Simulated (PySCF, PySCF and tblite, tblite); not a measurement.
# C5H7NO2: telling isomers apart by computed NMR, part 2 of 3

PySCF and tblite. Atoms count from 0. The steps go on from the part before.

## 8. GFN2-xTB relaxation, isomer B, conformer 1

What the job is given:

```
{"job": {"xc": "GFN2-xTB", "basis": "xTB", "kind": "relax"}, "charge": 0, "multiplicity": 1}
C     -2.032100     0.121300     0.132500
C     -0.547200     0.102400     0.337200
C      0.094900    -1.258400     0.122400
O      1.459500    -0.940400    -0.123000
C      1.448200     0.365500    -0.699700
C      2.434700     1.251100    -0.056300
N      3.219600     1.952100     0.452000
O      0.124400     0.923500    -0.614900
H     -2.294900    -0.190000    -0.883400
H     -2.428200     1.141700     0.259700
H     -2.556700    -0.533000     0.841600
H     -0.294200     0.480300     1.344100
H     -0.021100    -1.927300     0.983900
H     -0.299900    -1.750100    -0.780500
H      1.688700     0.269500    -1.767800
```

The log of the run:

```text
step      E/eV     max force
  0    -687.81042    3.319
  1    -687.60468   10.778
  2    -687.90542    0.780
  3    -687.91626    0.374
  4    -687.93132    0.370
  5    -687.93557    0.243
  6    -687.93912    0.142
  7    -687.94038    0.138
  8    -687.94208    0.143
  9    -687.94357    0.124
 10    -687.94506    0.095
 11    -687.94632    0.104
 12    -687.94762    0.099
 13    -687.94896    0.097
 14    -687.95030    0.099
 15    -687.95167    0.087
 16    -687.95325    0.128
 17    -687.95499    0.139
 18    -687.95658    0.120
 19    -687.95776    0.083
 20    -687.95866    0.081
 21    -687.95951    0.077
 22    -687.96031    0.060
 23    -687.96094    0.061
 24    -687.96143    0.055
 25    -687.96185    0.050
 26    -687.96219    0.053
 27    -687.96249    0.062
 28    -687.96286    0.063
 29    -687.96345    0.067
 30    -687.96448    0.088
 31    -687.96615    0.103
 32    -687.96825    0.113
 33    -687.97026    0.105
 34    -687.97223    0.196
 35    -687.97296    0.230
 36    -687.97611    0.126
 37    -687.97841    0.167
 38    -687.98108    0.161
 39    -687.98320    0.160
 40    -687.98523    0.113
 41    -687.98453    0.258
 42    -687.98794    0.099
 43    -687.98937    0.099
 44    -687.99488    0.353
 45    -687.99653    0.101
 46    -687.99849    0.093
 47    -688.00064    0.098
 48    -688.00167    0.071
 49    -688.00277    0.072
 50    -688.00348    0.055
 51    -688.00376    0.052
 52    -688.00407    0.044
 53    -688.00433    0.055
 54    -688.00455    0.033
 55    -688.00455    0.033
 56    -688.00460    0.042
 57    -688.00465    0.090
 58    -688.00472    0.017
 59    -688.00475    0.021
 60    -688.00481    0.028
 61    -688.00484    0.024
 62    -688.00489    0.017
 63    -688.00493    0.018
 64    -688.00497    0.017
 65    -688.00500    0.018
 66    -688.00505    0.017
 67    -688.00511    0.021
 68    -688.00517    0.018
 69    -688.00523    0.019
 70    -688.00528    0.020
 71    -688.00534    0.021
 72    -688.00542    0.030
 73    -688.00551    0.032
 74    -688.00560    0.026
 75    -688.00567    0.018
 76    -688.00572    0.022
 77    -688.00577    0.021
 78    -688.00583    0.018
 79    -688.00588    0.015
 80    -688.00592    0.016
 81    -688.00596    0.020
 82    -688.00601    0.020
 83    -688.00607    0.019
 84    -688.00613    0.020
 85    -688.00620    0.024
 86    -688.00629    0.028
 87    -688.00640    0.030
 88    -688.00651    0.025
 89    -688.00660    0.026
 90    -688.00667    0.026
 91    -688.00673    0.023
 92    -688.00679    0.026
 93    -688.00685    0.023
 94    -688.00691    0.017
 95    -688.00698    0.023
 96    -688.00707    0.023
 97    -688.00716    0.023
 98    -688.00724    0.030
 99    -688.00732    0.025
100    -688.00738    0.026
101    -688.00745    0.021
102    -688.00753    0.022
103    -688.00759    0.026
104    -688.00764    0.020
105    -688.00769    0.017
106    -688.00773    0.020
107    -688.00778    0.019
108    -688.00784    0.022
109    -688.00792    0.028
110    -688.00803    0.033
111    -688.00821    0.058
112    -688.00842    0.048
113    -688.00858    0.057
114    -688.00867    0.020
115    -688.00873    0.020
116    -688.00877    0.018
117    -688.00881    0.029
118    -688.00883    0.021
119    -688.00884    0.010
120    -688.00886    0.008
121    -688.00888    0.012
122    -688.00890    0.016
123    -688.00892    0.014
124    -688.00895    0.013
125    -688.00898    0.014
126    -688.00903    0.016
127    -688.00907    0.015
128    -688.00910    0.013
129    -688.00913    0.016
130    -688.00916    0.015
131    -688.00919    0.012
132    -688.00922    0.011
133    -688.00924    0.012
134    -688.00927    0.013
135    -688.00931    0.016
136    -688.00936    0.016
137    -688.00941    0.018
138    -688.00949    0.033
139    -688.00948    0.076
140    -688.00964    0.031
141    -688.00969    0.021
142    -688.00975    0.009
143    -688.00975    0.007
144    -688.00976    0.009
145    -688.00977    0.006
146    -688.00977    0.007
147    -688.00977    0.002
```

Hardware: 1 thread of Intel Xeon at 2.50GHz, shared host.

The energy fell by 0.199 eV, and the atoms moved 0.53 Å (root mean square).

## 9. DFT optimisation, isomer B, start 1: PBE0-D3(BJ)/def2-SVP

What the job is given:

```
{"job": {"kind": "geom", "xc": "PBE0", "basis": "def2-SVP", "d3": "d3bj", "grid": 1, "maxiter": 40}, "charge": 0, "multiplicity": 1}
C     -2.030923     0.086207    -0.023071
C     -0.571400     0.199870     0.391516
C      0.217521    -1.125510     0.255831
O      1.076655    -0.912981    -0.847028
C      1.301253     0.467674    -0.878210
C      2.391253     0.845677     0.036138
N      3.208211     1.118943     0.786151
O      0.103950     1.087482    -0.496612
H     -2.102454    -0.329778    -1.024994
H     -2.485084     1.073119    -0.022574
H     -2.563988    -0.553476     0.674727
H     -0.496771     0.592392     1.414736
H      0.800087    -1.335081     1.161545
H     -0.418398    -1.978482     0.019646
H      1.565674     0.771933    -1.900064
```

The log of the run:

```text
step      E/eV     max force
  0    -10861.73380   1.9076
  1    -10861.77980   0.1366
  2    -10861.78036   0.0269
  3    -10861.78038   0.0055
```

Wall time 80 s (1 thread of Intel Xeon at 2.50GHz, shared host); peak memory 0.75 GiB.

The energy fell by 0.047 eV, and the atoms moved 0.02 Å (root mean square).

## 10. Shieldings, isomer B, conformer 1: wB97X-D/pcSseg-1 in chloroform

What the job is given:

```
{"job": {"xc": "wB97X-D", "basis": "pcSseg-1", "solvent": "chloroform", "kind": "nmr", "pop": false}, "charge": 0, "multiplicity": 1}
C     -2.027332     0.093100    -0.021005
C     -0.576008     0.189462     0.384953
C      0.225529    -1.125350     0.250990
O      1.066496    -0.902895    -0.864230
C      1.285166     0.464140    -0.881647
C      2.385391     0.839028     0.061211
N      3.228062     1.124846     0.800012
O      0.097959     1.074375    -0.511754
H     -2.112031    -0.338235    -1.029772
H     -2.488894     1.090616    -0.029198
H     -2.585473    -0.539555     0.685332
H     -0.489250     0.587252     1.411018
H      0.824344    -1.329848     1.155916
H     -0.406282    -1.997470     0.034253
H      1.567912     0.778524    -1.898341
```

The log of the run:

```text
coarse grid: 13008 points
cycle   1  E = -399.4868329513  dE =  1.518e+00  |g| = 9.443e-01  |ddm| = 3.476e+00
cycle   2  E = -399.3949040488  dE =  9.193e-02  |g| = 1.213e+00  |ddm| = 1.320e+00
cycle   3  E = -399.6575325391  dE = -2.626e-01  |g| = 1.272e-01  |ddm| = 7.531e-01
cycle   4  E = -399.6600081572  dE = -2.476e-03  |g| = 6.911e-02  |ddm| = 1.076e-01
cycle   5  E = -399.6609280590  dE = -9.199e-04  |g| = 1.148e-02  |ddm| = 4.813e-02
cycle   6  E = -399.6609552891  dE = -2.723e-05  |g| = 3.233e-03  |ddm| = 1.257e-02
cycle   7  E = -399.6609579332  dE = -2.644e-06  |g| = 4.946e-04  |ddm| = 4.083e-03
final grid: 127056 points
cycle   8  E = -399.7325551417  dE = -2.033e-04  |g| = 5.552e-03  |ddm| = 4.417e-02
cycle   9  E = -399.7325546972  dE =  4.445e-07  |g| = 6.398e-03  |ddm| = 8.966e-03
cycle  10  E = -399.7325625063  dE = -7.809e-06  |g| = 1.178e-03  |ddm| = 4.056e-03
cycle  11  E = -399.7325627755  dE = -2.692e-07  |g| = 5.414e-04  |ddm| = 1.300e-03
cycle  12  E = -399.7325628373  dE = -6.177e-08  |g| = 1.200e-04  |ddm| = 4.502e-04
cycle  13  E = -399.7325628402  dE = -2.926e-09  |g| = 3.421e-05  |ddm| = 1.426e-04
cycle  14  E = -399.7325628406  dE = -4.015e-10  |g| = 6.031e-06  |ddm| = 6.289e-05
converged SCF energy = -399.7325628406

GIAO shielding tensors (ppm)
atom      isotropic    diamagn.    paramagn.     s11        s22        s33       span
  0 C      162.268     246.389     -84.121    149.602    154.424    182.779     33.178
  1 C      111.957     247.821    -135.864     78.021     97.777    160.072     82.051
  2 C      113.418     248.585    -135.166     81.294    104.101    154.861     73.567
  3 O      248.704     398.810    -150.106    146.948    275.233    323.932    176.983
  4 C       91.669     243.764    -152.095     54.478    102.407    118.123     63.645
  5 C       60.773     262.545    -201.772    -58.785    -53.971    295.073    353.858
  6 N      -29.097     340.281    -369.378   -202.842   -169.101    284.652    487.494
  7 O      229.827     400.967    -171.139    131.797    270.047    287.638    155.841
  8 H       30.193      29.534       0.659     26.077     28.920     35.582      9.505
  9 H       29.775      28.499       1.277     25.312     27.640     36.373     11.061
 10 H       30.150      28.518       1.633     25.963     27.383     37.105     11.141
 11 H       27.132      31.674      -4.542     23.536     26.231     31.628      8.092
 12 H       27.271      30.913      -3.642     23.786     25.675     32.351      8.566
 13 H       27.625      30.176      -2.551     23.776     26.503     32.597      8.821
 14 H       25.720      25.977      -0.257     22.331     23.655     31.172      8.841
```

Wall time 60 s (1 thread of Intel Xeon at 2.50GHz, shared host); peak memory 1.1 GiB.

In short: HOMO -10.31 eV, LUMO 2.04 eV; dipole 4.60 D.

## 11. Single-point energy, isomer B, conformer 1: PBE0/def2-TZVP in chloroform

Changed since step 10:

```diff
@@ -1,2 +1,2 @@
-{"job": {"xc": "wB97X-D", "basis": "pcSseg-1", "solvent": "chloroform", "kind": "nmr", "pop": false}, "charge": 0, "multiplicity": 1}
+{"job": {"xc": "PBE0", "basis": "def2-TZVP", "solvent": "chloroform", "kind": "sp"}, "charge": 0, "multiplicity": 1}
 C     -2.027332     0.093100    -0.021005
```

The log of the run:

```text
coarse grid: 13008 points
cycle   1  E = -399.4910246255  dE =  1.261e+00  |g| = 8.383e-01  |ddm| = 3.095e+00
cycle   2  E = -399.2610789023  dE =  2.299e-01  |g| = 1.389e+00  |ddm| = 1.478e+00
cycle   3  E = -399.6091324305  dE = -3.481e-01  |g| = 2.292e-01  |ddm| = 1.011e+00
cycle   4  E = -399.6185084278  dE = -9.376e-03  |g| = 9.201e-02  |ddm| = 1.923e-01
cycle   5  E = -399.6201223143  dE = -1.614e-03  |g| = 1.917e-02  |ddm| = 7.832e-02
cycle   6  E = -399.6201968145  dE = -7.450e-05  |g| = 4.473e-03  |ddm| = 1.674e-02
cycle   7  E = -399.6202010341  dE = -4.220e-06  |g| = 8.026e-04  |ddm| = 3.441e-03
final grid: 127056 points
cycle   8  E = -399.6092057405  dE = -6.742e-05  |g| = 1.359e-02  |ddm| = 8.126e-02
cycle   9  E = -399.6091703366  dE =  3.540e-05  |g| = 1.972e-02  |ddm| = 1.864e-02
cycle  10  E = -399.6092378684  dE = -6.753e-05  |g| = 1.246e-03  |ddm| = 1.143e-02
cycle  11  E = -399.6092381562  dE = -2.879e-07  |g| = 4.804e-04  |ddm| = 1.276e-03
cycle  12  E = -399.6092381893  dE = -3.308e-08  |g| = 2.881e-04  |ddm| = 5.031e-04
cycle  13  E = -399.6092382061  dE = -1.674e-08  |g| = 3.970e-05  |ddm| = 2.156e-04
cycle  14  E = -399.6092382064  dE = -3.174e-10  |g| = 1.229e-05  |ddm| = 3.579e-05
converged SCF energy = -399.6092382064
```

Run time: 51 s. Hardware: 1 thread of Intel Xeon at 2.50GHz, shared host; peak memory 1.1 GiB.

This run: HOMO -8.34 eV, LUMO 0.14 eV; dipole 4.58 D.

## 12. Couplings, isomer B, conformer 1: B3LYP/pcSseg-1+pcJ-1

Changed since step 11:

```diff
@@ -1,2 +1,2 @@
-{"job": {"xc": "PBE0", "basis": "def2-TZVP", "solvent": "chloroform", "kind": "sp"}, "charge": 0, "multiplicity": 1}
+{"job": {"xc": "B3LYP", "basis": {"default": "pcSseg-1", "H": "pcJ-1"}, "nuclei": ["H", "F", "P", "Si", "B"], "kind": "j"}, "charge": 0, "multiplicity": 1}
 C     -2.027332     0.093100    -0.021005
```

The log of the run:

```text
coarse grid: 13008 points
cycle   1  E = -399.6345249889  dE =  1.235e+00  |g| = 9.177e-01  |ddm| = 3.276e+00
cycle   2  E = -399.2720369690  dE =  3.625e-01  |g| = 1.647e+00  |ddm| = 1.831e+00
cycle   3  E = -399.7681993314  dE = -4.962e-01  |g| = 3.260e-01  |ddm| = 1.301e+00
cycle   4  E = -399.7884075976  dE = -2.021e-02  |g| = 1.099e-01  |ddm| = 2.554e-01
cycle   5  E = -399.7907517035  dE = -2.344e-03  |g| = 2.368e-02  |ddm| = 8.996e-02
cycle   6  E = -399.7908679697  dE = -1.163e-04  |g| = 6.250e-03  |ddm| = 2.101e-02
cycle   7  E = -399.7908764262  dE = -8.456e-06  |g| = 1.287e-03  |ddm| = 5.393e-03
final grid: 127056 points
cycle   8  E = -399.8759493974  dE = -3.810e-05  |g| = 8.097e-03  |ddm| = 2.184e-02
cycle   9  E = -399.8759342028  dE =  1.519e-05  |g| = 1.219e-02  |ddm| = 1.277e-02
cycle  10  E = -399.8759618932  dE = -2.769e-05  |g| = 1.284e-03  |ddm| = 8.082e-03
cycle  11  E = -399.8759621995  dE = -3.063e-07  |g| = 5.118e-04  |ddm| = 1.198e-03
cycle  12  E = -399.8759622416  dE = -4.207e-08  |g| = 2.576e-04  |ddm| = 4.651e-04
cycle  13  E = -399.8759622549  dE = -1.334e-08  |g| = 3.371e-05  |ddm| = 1.684e-04
cycle  14  E = -399.8759622551  dE = -2.015e-10  |g| = 1.572e-05  |ddm| = 3.728e-05
converged SCF energy = -399.8759622551

Indirect spin-spin couplings (Hz)
  i      j    bonds     total        FC       PSO       DSO        SD
  8 H    9 H    2    -13.640   -13.540     2.211    -2.312         -
  8 H   10 H    2    -13.694   -13.584     2.278    -2.389         -
  8 H   11 H    3     14.099    14.503     2.277    -2.680         -
  8 H   12 H    4     -0.378    -0.133     1.317    -1.561         -
  9 H   10 H    2    -15.047   -14.941     2.350    -2.456         -
  9 H   11 H    3      3.680     3.750     0.227    -0.297         -
  9 H   12 H    4      1.141     1.373     1.400    -1.631         -
  9 H   13 H    4      0.553     0.755     1.296    -1.498         -
 10 H   11 H    3      2.586     2.620     0.131    -0.164         -
 10 H   12 H    4     -0.343    -0.226     0.450    -0.566         -
 10 H   13 H    4      0.263     0.132    -0.847     0.978         -
 11 H   12 H    3      9.361     9.204    -0.802     0.959         -
 11 H   13 H    3      3.558     3.836     1.413    -1.691         -
 11 H   14 H    4     -1.119    -0.761     1.928    -2.286         -
 12 H   13 H    2     -9.580    -9.493     1.780    -1.867         -
 12 H   14 H    4     -1.369    -0.990     1.905    -2.285         -
 13 H   14 H    4     -0.830    -0.519     1.712    -2.023         -
```

Run time: 54 s. Hardware: 1 thread of Intel Xeon at 2.50GHz, shared host; peak memory 0.96 GiB.

In short: HOMO -8.24 eV, LUMO 0.06 eV; dipole 3.88 D.

## 13. Averages, isomer B: properties at wB97X-D/pcSseg-1 in chloroform

What the job is given:

```
{"job": {"study": "conf", "smiles": "C[C@H]1CO[C@H](C#N)O1", "search": {"seed": 2892, "n_embed": 60, "ff_keep": 14, "window": 2.5, "nmax": 4, "temps": [250, 298.15, 350], "t_ref": 298.15, "order": 0.001, "geom": true}, "level": {"nmr": {"xc": "wB97X-D", "basis": "pcSseg-1", "solvent": "chloroform"}, "sp": {"xc": "PBE0", "basis": "def2-TZVP", "solvent": "chloroform"}, "j": {"xc": "B3LYP", "basis": {"default": "pcSseg-1", "H": "pcJ-1"}, "nuclei": ["H", "F", "P", "Si", "B"], "top": 4}}, "kind": "conf"}, "charge": 0, "multiplicity": 1}
C     -2.027332     0.093100    -0.021005
C     -0.576008     0.189462     0.384953
C      0.225529    -1.125350     0.250990
O      1.066496    -0.902895    -0.864230
C      1.285166     0.464140    -0.881647
C      2.385391     0.839028     0.061211
N      3.228062     1.124846     0.800012
O      0.097959     1.074375    -0.511754
H     -2.112031    -0.338235    -1.029772
H     -2.488894     1.090616    -0.029198
H     -2.585473    -0.539555     0.685332
H     -0.489250     0.587252     1.411018
H      0.824344    -1.329848     1.155916
H     -0.406282    -1.997470     0.034253
H      1.567912     0.778524    -1.898341
```

The log of the run:

```text
conformer  sym    E(xTB)   E(DFT)   G(298.15 K)  weight  dipole/D
    1     C1      0.000    0.000    0.000   1.0000    4.583

mean shielding (ppm) by class
class atoms           250 K   298.15 K      350 K
  0 C  0            162.268    162.268    162.268
  1 C  1            111.957    111.957    111.957
  2 C  2            113.418    113.418    113.418
  3 O  3            248.704    248.704    248.704
  4 C  4             91.669     91.669     91.669
  5 C  5             60.773     60.773     60.773
  6 N  6            -29.097    -29.097    -29.097
  7 O  7            229.827    229.827    229.827
  8 H  8,9,10        30.039     30.039     30.039
  9 H  11            27.132     27.132     27.132
 10 H  12             27.27      27.27      27.27
 11 H  13            27.625     27.625     27.625
 12 H  14             25.72      25.72      25.72
```

Hardware: 1 thread of Intel Xeon at 2.50GHz, shared host.

The search (ETKDG and KDG, MMFF94s, GFN2-xTB) embedded 60 structures, kept 2 distinct ones after the force field and 1 after xTB; 1 was carried on (window 2.5 kcal/mol at the search's own energies). Energies: PBE0/def2-TZVP in chloroform with D3(BJ).

The conformers at 298 K:

```
no.  group  mirror pair  ΔE xTB  ΔE DFT    ΔG  weight (%)  μ (D)     A, B, C (GHz)
  1     C1           no    0.00    0.00  0.00       100.0   4.58  4.49, 1.52, 1.40
```

Energies in kcal/mol. ΔG holds xTB vibrations and rotation, symmetry numbers and mirror pairs.

Shifts against references run at the same level ($^{15}$N NH3 266.2, $^{17}$O H2O 339.6, $^{13}$C TMS 185.3, $^{1}$H TMS 31.36 ppm of shielding), by class of atoms, at 298 K:

```
      atoms                                    environment  average
         C5                                 nitrile carbon    124.5
         C4                 sp3 carbon bearing two oxygens     93.6
         C1                             sp3 CH bonded to O     73.3
         C2                            sp3 CH2 bonded to O     71.9
         C0                                  methyl carbon     23.0
        H14  hydrogen on an sp3 carbon bearing two oxygens     5.64
        H11              hydrogen on an sp3 CH bonded to O     4.23
        H12             hydrogen on an sp3 CH2 bonded to O     4.09
        H13             hydrogen on an sp3 CH2 bonded to O     3.74
H8, H9, H10                    hydrogen on a methyl carbon     1.32
         O7                                   ether oxygen    109.8
         O3                                   ether oxygen     90.9
         N6                               nitrile nitrogen    295.3
```

Couplings (Hz, B3LYP/pcSseg-1+pcJ-1; one pair named for each class), from conformers that hold 100 % of the weight:

```
   pair  bonds  average
  H8–H9      2    -14.1
H12–H13      2     -9.6
H11–H12      3      9.4
 H8–H11      3      6.8
H11–H13      3      3.6
H12–H14      4     -1.4
H11–H14      4     -1.1
H13–H14      4     -0.8
```

Effective distances for nuclear Overhauser effects, ⟨r⁻⁶⟩^(−1/6) over all pairs of two classes (Å): H12···H13 1.79; H11···H12 2.34; H8···H11 2.62; H8···H13 2.81; H11···H13 2.93; H8···H12 3.79; H12···H14 3.79; H11···H14 3.90.

## 14. Shieldings, isomer A, conformer 1: B97-2/pcSseg-1

What the job is given:

```
{"job": {"xc": "B97-2", "basis": "pcSseg-1", "kind": "nmr", "pop": false}, "charge": 0, "multiplicity": 1}
C     -1.386942     1.171460     0.171682
C     -0.860836    -0.222018    -0.079251
C     -0.191422    -0.882143     1.137796
O      0.939123    -1.527028     0.588914
C      1.334203    -0.706090    -0.453966
C      2.176064     0.423462     0.050693
N      2.812194     1.303545     0.449391
O      0.183128    -0.215640    -1.057888
H     -2.196909     1.148358     0.917662
H     -1.788060     1.604129    -0.755373
H     -0.586223     1.828729     0.543461
H     -1.662011    -0.868334    -0.476238
H      0.115562    -0.122806     1.881782
H     -0.816489    -1.636428     1.632565
H      1.924205    -1.291208    -1.177112
```

The log of the run:

```text
coarse grid: 13008 points
cycle   1  E = -399.5070101572  dE =  1.253e+00  |g| = 8.672e-01  |ddm| = 3.531e+00
cycle   2  E = -399.2062234326  dE =  3.008e-01  |g| = 1.509e+00  |ddm| = 1.710e+00
cycle   3  E = -399.6290107984  dE = -4.228e-01  |g| = 3.088e-01  |ddm| = 1.200e+00
cycle   4  E = -399.6478745892  dE = -1.886e-02  |g| = 9.024e-02  |ddm| = 2.354e-01
cycle   5  E = -399.6494591063  dE = -1.585e-03  |g| = 2.044e-02  |ddm| = 7.242e-02
cycle   6  E = -399.6495470138  dE = -8.791e-05  |g| = 5.083e-03  |ddm| = 1.872e-02
cycle   7  E = -399.6495527052  dE = -5.691e-06  |g| = 9.748e-04  |ddm| = 4.521e-03
final grid: 127056 points
cycle   8  E = -399.7142514887  dE = -6.553e-05  |g| = 8.062e-03  |ddm| = 3.223e-02
cycle   9  E = -399.7142385247  dE =  1.296e-05  |g| = 1.183e-02  |ddm| = 1.317e-02
cycle  10  E = -399.7142622257  dE = -2.370e-05  |g| = 1.129e-03  |ddm| = 8.140e-03
cycle  11  E = -399.7142624022  dE = -1.765e-07  |g| = 7.083e-04  |ddm| = 1.124e-03
cycle  12  E = -399.7142625042  dE = -1.020e-07  |g| = 1.681e-04  |ddm| = 5.403e-04
cycle  13  E = -399.7142625102  dE = -6.004e-09  |g| = 3.825e-05  |ddm| = 1.495e-04
cycle  14  E = -399.7142625105  dE = -2.580e-10  |g| = 1.167e-05  |ddm| = 3.315e-05
converged SCF energy = -399.7142625105

GIAO shielding tensors (ppm)
atom      isotropic    diamagn.    paramagn.     s11        s22        s33       span
  0 C      163.290     247.471     -84.181    152.380    156.313    181.177     28.797
  1 C      110.147     247.018    -136.871     75.273     98.855    156.312     81.039
  2 C      111.820     249.710    -137.890     77.085    103.824    154.551     77.466
  3 O      228.321     397.033    -168.712    132.892    242.953    309.119    176.227
  4 C       92.542     244.934    -152.392     58.082     99.359    120.185     62.104
  5 C       65.143     262.956    -197.812    -51.988    -46.151    293.569    345.558
  6 N      -35.160     338.587    -373.748   -209.380   -173.684    277.583    486.963
  7 O      223.568     400.007    -176.439    124.551    258.743    287.411    162.859
  8 H       30.460      29.020       1.440     26.313     27.914     37.153     10.841
  9 H       29.579      29.018       0.561     25.593     27.117     36.027     10.434
 10 H       29.955      30.920      -0.965     25.652     29.583     34.629      8.977
 11 H       27.372      30.787      -3.415     23.574     25.355     33.186      9.612
 12 H       27.838      31.402      -3.564     24.367     27.332     31.815      7.449
 13 H       27.282      29.401      -2.120     23.708     25.894     32.243      8.535
 14 H       26.031      26.472      -0.441     22.756     23.771     31.564      8.808
```

Run time: 48 s. Hardware: 1 thread of Intel Xeon at 2.50GHz, shared host; peak memory 1.1 GiB.

This run: HOMO -8.14 eV, LUMO 0.21 eV; dipole 3.79 D.

(Part 2 of 3 ends here.)
